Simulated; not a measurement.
**FeCl4: what a guessed cell relaxes into**

Aim: relax a trial structure of FeCl4 and see where it ends.

Program: an electronic-structure code. Level of theory: DFT PBE, scalar-relativistic, plane waves, PAW. These are calculated values, not measurements.

### Step 1. The structure to begin with

The structure is cubic, space group Pm-3m (No. 221). Conventional cell: a = 4.903 Å, b = 4.903 Å, c = 4.903 Å, α = 90.00°, β = 90.00°, γ = 90.00°. Fe (site symmetry m-3m) is surrounded by 12 Cl at 3.47 Å. Around Cl (site symmetry m-3m) lie 6 Cl at 2.45 Å. Cl (site symmetry 4/mmm) is surrounded by 10 Cl at 2.45 to 3.47 Å and 4 Fe at 3.47 Å.

As a file:

```
Fe Cl
1.0
     4.90287    0.00000    0.00000
     0.00000    4.90287    0.00000
     0.00000    0.00000    4.90287
Fe Cl
1 4
Direct
  0.00000 0.00000 0.00000
  0.50000 0.50000 0.50000
  0.00000 0.50000 0.50000
  0.50000 0.00000 0.50000
  0.50000 0.50000 0.00000
```

The cell is invented: species swapped into a database cell of Mn4N (Pm-3m, No. 221). Lengths come from tabulated atomic sizes and are only a guess.

### Step 2. A first look at the guess

Input file input.yaml:

```yaml
crystal:
  lattice:
    - [4.90286566, 0.0, 0.0]
    - [0.0, 4.90286566, 0.0]
    - [0.0, 0.0, 4.90286566]
  atoms:
    - { symbol: Fe, position: [0.0, 0.0, 0.0], spin: 4.0 }
    - { symbol: Cl, position: [0.5, 0.5, 0.5] }
    - { symbol: Cl, position: [0.0, 0.5, 0.5] }
    - { symbol: Cl, position: [0.5, 0.0, 0.5] }
    - { symbol: Cl, position: [0.5, 0.5, 0.0] }
basis:
  ecutwfc: 420
kpoints:
  mp_grid: { grid: [4, 4, 4] }
hamiltonian:
  xc: pbe
scf:
  occupations: { method: gaussian, width: 0.1 }
  lower_state_search: "off"
output:
  forces: true
  stress: true
  eigenvalues: true
  populations: true
magnetization:
  spin_polarized: true
```

Started as:

```bash
$ dft run input.yaml --threads 1 --pin off --max-ram 2048MiB --backend cpu --events-out ev --progress --plain --runs-dir out
```

Log, shortened:

```text
[...]
SCF converged after 36 iterations
Magnetization: 2.2684 μB (23.1342 up, 20.8658 down)
Absolute magnetization: 4.6720 μB (∫|ρ↑−ρ↓|, with the PAW one-centre terms)
Spin contamination: 1.2045 ħ² per cell (⟨S²⟩ above its minimum at these occupations)
Per-site moments (μB) at R_I (Å): [(3.387459958393198, 1.4300754416159713), (-0.49414101362084806, 1.011216042375), (-0.17877247006525074, 1.011216042375), (-0.17877247006525118, 1.011216042375), (-0.17877247006525038, 1.011216042375)]
Free energy (F): -8794.142077 eV
[...]
E sigma→0 (E₀):  -8794.112556 eV
Entropy (-TS):   -0.059043 eV (-11.809 meV/atom)
Fermi energy:    5.062167 eV
[...]
--- Forces (eV/Å), atoms counted from 1 ---
[...]
  atom   2  Cl     0.00000000     0.00000000     0.00000000
  atom   3  Cl     0.00000000    -0.00000000     0.00000000
  atom   4  Cl    -0.00000000    -0.00000000     0.00000000
  atom   5  Cl    -0.00000000    -0.00000000     0.00000000
[...]
--- Stress (GPa, compression-positive) ---
        4.816516       0.000000       0.000000
        0.000000       4.816516       0.000000
       -0.000000       0.000000       4.816516
  P = ⅓ Tr σ = 4.8165 GPa (48.165 kbar)
--- Band table (eV; the first three rows and the last of 20) ---
[...]
--- Löwdin populations: 5 sites ---
  site symbol       q [e]    m [muB]
     0     Fe     15.0831     3.4728
     1     Cl      6.7067    -0.5420
     2     Cl      7.3251    -0.2143
     3     Cl      7.3251    -0.2143
     4     Cl      7.3251    -0.2143
  spilling = 0.005338 (of n_electrons = 44.000000)
```

Wall time 11 s (1 thread of Intel Xeon Platinum 8375C at 2.90GHz (Ice Lake), shared host); peak memory 0.43 GiB.

Per atom:

```csv
atom,moment in the atom's sphere (μB),Löwdin electrons
Fe1,3.39,15.08
Cl2,-0.49,6.71
Cl3,-0.18,7.33
Cl4,-0.18,7.33
Cl5,-0.18,7.33
```

The Löwdin counts miss 0.23 of the 44 electrons, which the atomic orbitals do not span, so they are no charges.

The probe gives pressure 4.8 GPa, largest force 0.00 eV/Å, gap on this mesh none (metal). A guess like this is first relaxed loosely on the coarse mesh.

[end of part 1 of 4]
